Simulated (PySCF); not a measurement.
**quartet C3HF4: levels of theory compared**

We compute a comparison of 4 runs (UBHLYP/def2-SVP, UBLYP/def2-SVP, UM06-L/def2-SVP, UPBE0/def2-SVP) of quartet C3HF4. Input form: a Python script.

The calculation is run with PySCF 2.14.0.

1 further run of the same task is left out (set aside as unsound or not needed).

### 1 Starting point

The species is C3HF4 (8 atoms), meant as a quartet with charge 0. SMILES of the parent species: `F/[C]=C(\F)C(F)F`. The coordinates come from a PBE0-D4/def2-TZVP relaxation. This is one conformer, not always the lowest. That shape belongs to the parent species and isn't relaxed for this state.

Bond lengths: F1–C2 1.290 Å, C2–C3 1.314 Å, C3–F4 1.340 Å, C3–C5 1.492 Å, C5–F6 1.356 Å, C5–F7 1.347 Å, C5–H8 1.096 Å. Angles: F1–C2–C3 130.9°, C2–C3–F4 122.4°, C2–C3–C5 124.1°, F4–C3–C5 113.5°, C3–C5–F6 109.9°, C3–C5–F7 110.0°, F6–C5–F7 108.2°, C3–C5–H8 111.9°, F6–C5–H8 107.5°, F7–C5–H8 109.2°.

### 2 A single-point energy at UBHLYP/def2-SVP (run 1)

input.py

```python
from pyscf import gto, dft

mol = gto.Mole()
mol.atom = '''
F      4.160232    -2.604987     1.731367
C      2.646183    -0.840550     0.999098
C      0.315962    -0.947887     0.145698
F     -0.938060    -3.134489    -0.102801
C     -1.177866     1.304478    -0.658759
F     -3.191181     1.617606     0.893651
F      0.263050     3.398483    -0.526289
H     -1.903899     1.099254    -2.587413
'''
mol.unit = 'bohr'
mol.verbose = 3
mol.basis = 'def2-svp'
mol.max_memory = 1860
mol.spin = 3
mol.build()

calc0 = dft.UKS(mol, xc='bhandhlyp')
calc0.grids.level = 5
calc0.conv_tol = 1e-10
calc0.kernel()
if not calc0.converged:
    calc0 = calc0.newton().run(calc0.mo_coeff, calc0.mo_occ)

e_final = calc0.e_tot
print('E(%s) = %.9f' % ('BHLYP', e_final))
```

The run is started by

```bash
OMP_NUM_THREADS=1 python input.py
```

The log of the run:

```text
WARN: HOMO 0.022676101046077 >= LUMO -0.256351721877807

converged SCF energy = -513.383328016199  <S^2> = 3.7597056  2S+1 = 4.0048499
E(BHLYP) = -513.383328016
```

It took 43 s on 1 thread of Intel Xeon Platinum 8488C (Sapphire Rapids), shared host; peak memory 0.57 GiB.

### 3 The energy at UBLYP/def2-SVP (run 2)

start.xyz

```xyz
8

F      2.201500    -1.378500     0.916200
C      1.400300    -0.444800     0.528700
C      0.167200    -0.501600     0.077100
F     -0.496400    -1.658700    -0.054400
C     -0.623300     0.690300    -0.348600
F     -1.688700     0.856000     0.472900
F      0.139200     1.798400    -0.278500
H     -1.007500     0.581700    -1.369200
```

input.py

```python
from pyscf import gto, dft

system = gto.Mole()
system.atom = 'start.xyz'
system.basis = 'def2-svp'
system.verbose = 3
system.spin = 3
system.max_memory = 1860
system.charge = 0
system.build()

mf = dft.UKS(system)
mf.xc = 'blyp'
mf.grids.level = 5
mf.conv_tol = 1e-10
mf.kernel()
if not mf.converged:
    mf = mf.newton().run(mf.mo_coeff, mf.mo_occ)

energy = mf.e_tot
print('E = %.10f Eh' % energy)
```

The run is started by

```bash
OMP_NUM_THREADS=1 python input.py
```

The log of the run:

```text
WARN: HOMO -0.0368690986531739 >= LUMO -0.260925315219988

WARN: HOMO -0.0999752665937348 >= LUMO -0.20532260989135

WARN: HOMO -0.0354654726143209 >= LUMO -0.170170134190079

WARN: HOMO -0.0605533156387117 >= LUMO -0.20056306699896

WARN: HOMO -0.0729555798514721 >= LUMO -0.206411406295882

WARN: HOMO -0.0671821286301957 >= LUMO -0.19905430074054

WARN: HOMO -0.0678760822321594 >= LUMO -0.199279202566595

WARN: HOMO -0.0680817538783409 >= LUMO -0.199288348152479

WARN: HOMO -0.0680696180636304 >= LUMO -0.199137597603451

WARN: HOMO -0.0680200162076821 >= LUMO -0.199075269108681

WARN: HOMO -0.0680413941604621 >= LUMO -0.199094768217186

WARN: HOMO -0.0680492675602964 >= LUMO -0.199103355774159

WARN: HOMO -0.0680421238559439 >= LUMO -0.19909543763758

WARN: HOMO -0.0680416164004867 >= LUMO -0.199094283480225

WARN: HOMO -0.0680427008455462 >= LUMO -0.199095326850283

WARN: HOMO -0.0680415842002673 >= LUMO -0.199094457709195

converged SCF energy = -513.524436221164  <S^2> = 3.7546966  2S+1 = 4.0023476
E = -513.5244362212 Eh
```

Wall time 49 s (1 thread of Intel Xeon Platinum 8488C (Sapphire Rapids), shared host); peak memory 0.57 GiB.

### 4 A single-point energy at UM06-L/def2-SVP (run 3)

calc.py

```python
from pyscf import gto, dft

molecule = gto.M(
    atom='''
F      2.201500    -1.378500     0.916200
C      1.400300    -0.444800     0.528700
C      0.167200    -0.501600     0.077100
F     -0.496400    -1.658700    -0.054400
C     -0.623300     0.690300    -0.348600
F     -1.688700     0.856000     0.472900
F      0.139200     1.798400    -0.278500
H     -1.007500     0.581700    -1.369200
''',
    verbose=3,
    max_memory=1860,
    basis='def2-svp',
    spin=3,
)

myscf = dft.UKS(molecule)
myscf.xc = 'm06-l'
myscf.conv_tol = 1e-10
myscf.grids.level = 5
myscf.kernel()
if not myscf.converged:
    myscf = myscf.newton().run(myscf.mo_coeff, myscf.mo_occ)

e_tot = myscf.e_tot
print('Final energy', e_tot)
```

The run is started by

```bash
OMP_NUM_THREADS=1 python calc.py
```

The log of the run:

```text
WARN: HOMO -0.0349761449528954 >= LUMO -0.277806143421013

WARN: HOMO -0.123697551783111 >= LUMO -0.235590240200714

WARN: HOMO -0.0689789657894009 >= LUMO -0.196256261316597

WARN: HOMO -0.0864065431067464 >= LUMO -0.207066067243864

WARN: HOMO -0.0863861365751655 >= LUMO -0.202069861644149

WARN: HOMO -0.0852555998506039 >= LUMO -0.197572752486573

WARN: HOMO -0.0859118392020486 >= LUMO -0.197829953045312

WARN: HOMO -0.0862054760622959 >= LUMO -0.197850031107836

WARN: HOMO -0.0860851731842462 >= LUMO -0.197672874364593

WARN: HOMO -0.0861102323719836 >= LUMO -0.197703521232802

WARN: HOMO -0.0861131411617357 >= LUMO -0.19770598771559

WARN: HOMO -0.0861104694110892 >= LUMO -0.19770566765422

WARN: HOMO -0.0861121595631129 >= LUMO -0.197706771161287

WARN: HOMO -0.0861116079392525 >= LUMO -0.197707089303206

WARN: HOMO -0.0861117435223893 >= LUMO -0.197707331557367

converged SCF energy = -513.529735660426  <S^2> = 3.760353  2S+1 = 4.0051731
Final energy -513.5297356604258
```

Run time: 79 s. Hardware: 1 thread of Intel Xeon Platinum 8488C (Sapphire Rapids), shared host; peak memory 0.59 GiB.

### 5 A single-point energy at UPBE0/def2-SVP (run 4)

input.xyz

```xyz
8

F      2.201500    -1.378500     0.916200
C      1.400300    -0.444800     0.528700
C      0.167200    -0.501600     0.077100
F     -0.496400    -1.658700    -0.054400
C     -0.623300     0.690300    -0.348600
F     -1.688700     0.856000     0.472900
F      0.139200     1.798400    -0.278500
H     -1.007500     0.581700    -1.369200
```

job.py

```python
from pyscf import gto, dft

mol = gto.M(
    atom='input.xyz',
    charge=0,
    max_memory=1860,
    spin=3,
    verbose=4,
    basis='def2-svp',
)

mf = dft.UKS(mol, xc='pbe0')
mf.grids.level = 5
mf.conv_tol = 1e-10
mf.kernel()
if not mf.converged:
    mf = mf.newton().run(mf.mo_coeff, mf.mo_occ)

etot = mf.e_tot
print('E(%s) = %.9f' % ('PBE0', etot))
```

The run is started by

```bash
OMP_NUM_THREADS=1 python job.py
```

The log of the run:

```text
PySCF version 2.14.0

[... 62 lines left out ...]
[... the frontier-level lines of each cycle are left out ...]
[... 11 lines left out ...]
[... 11 lines left out ...]
[... 11 lines left out ...]
[... 11 lines left out ...]
[... 11 lines left out ...]
[... 1 line left out ...]
cycle= 12 E= -513.093860650452  delta_E= -1.5e-09  |g|= 1.24e-05  |ddm|= 0.000179


cycle= 13 E= -513.093860650705  delta_E= -2.52e-10  |g|= 5.11e-06  |ddm|= 8.19e-05


cycle= 14 E= -513.093860650729  delta_E= -2.41e-11  |g|= 2.73e-06  |ddm|= 2.31e-05


Extra cycle  E= -513.093860650728  delta_E= 1.14e-12  |g|= 3.66e-06  |ddm|= 6.97e-06
converged SCF energy = -513.093860650728  <S^2> = 3.7576742  2S+1 = 4.0038352
E(PBE0) = -513.093860651
```

Wall time 39 s (1 thread of Intel Xeon Platinum 8488C (Sapphire Rapids), shared host); peak memory 0.57 GiB.

### 6 Overview of the runs

| run | level | energy (Eh) | dipole moment (D) | HOMO energy (eV) | ⟨S²⟩ | wall time |
| --- | --- | --- | --- | --- | --- | --- |
| 1 | UBHLYP/def2-SVP | -513.383328 | 1.37 | -5.07 | 3.760 | 43 s |
| 2 | UBLYP/def2-SVP | -513.524436 | 1.34 | -1.85 | 3.755 | 49 s |
| 3 | UM06-L/def2-SVP | -513.529736 | 1.28 | -2.34 | 3.760 | 79 s |
| 4 | UPBE0/def2-SVP | -513.093861 | 1.32 | -3.68 | 3.758 | 39 s |

### 7 Summary of results

| quantity | value |
| --- | --- |
| run 4: total energy | -513.09386 Eh |
| run 4: dipole moment | 1.32 D |
| run 4: HOMO energy (highest over α and β) | -3.68 eV |
| run 4: ⟨S²⟩ | 3.758 |

In words: The dipole moment (its size) runs from 1.28 D (UM06-L/def2-SVP) to 1.37 D (UBHLYP/def2-SVP). Totals of different functionals can't be ranked against each other. All runs together took 3.5 min, the longest 79 s.
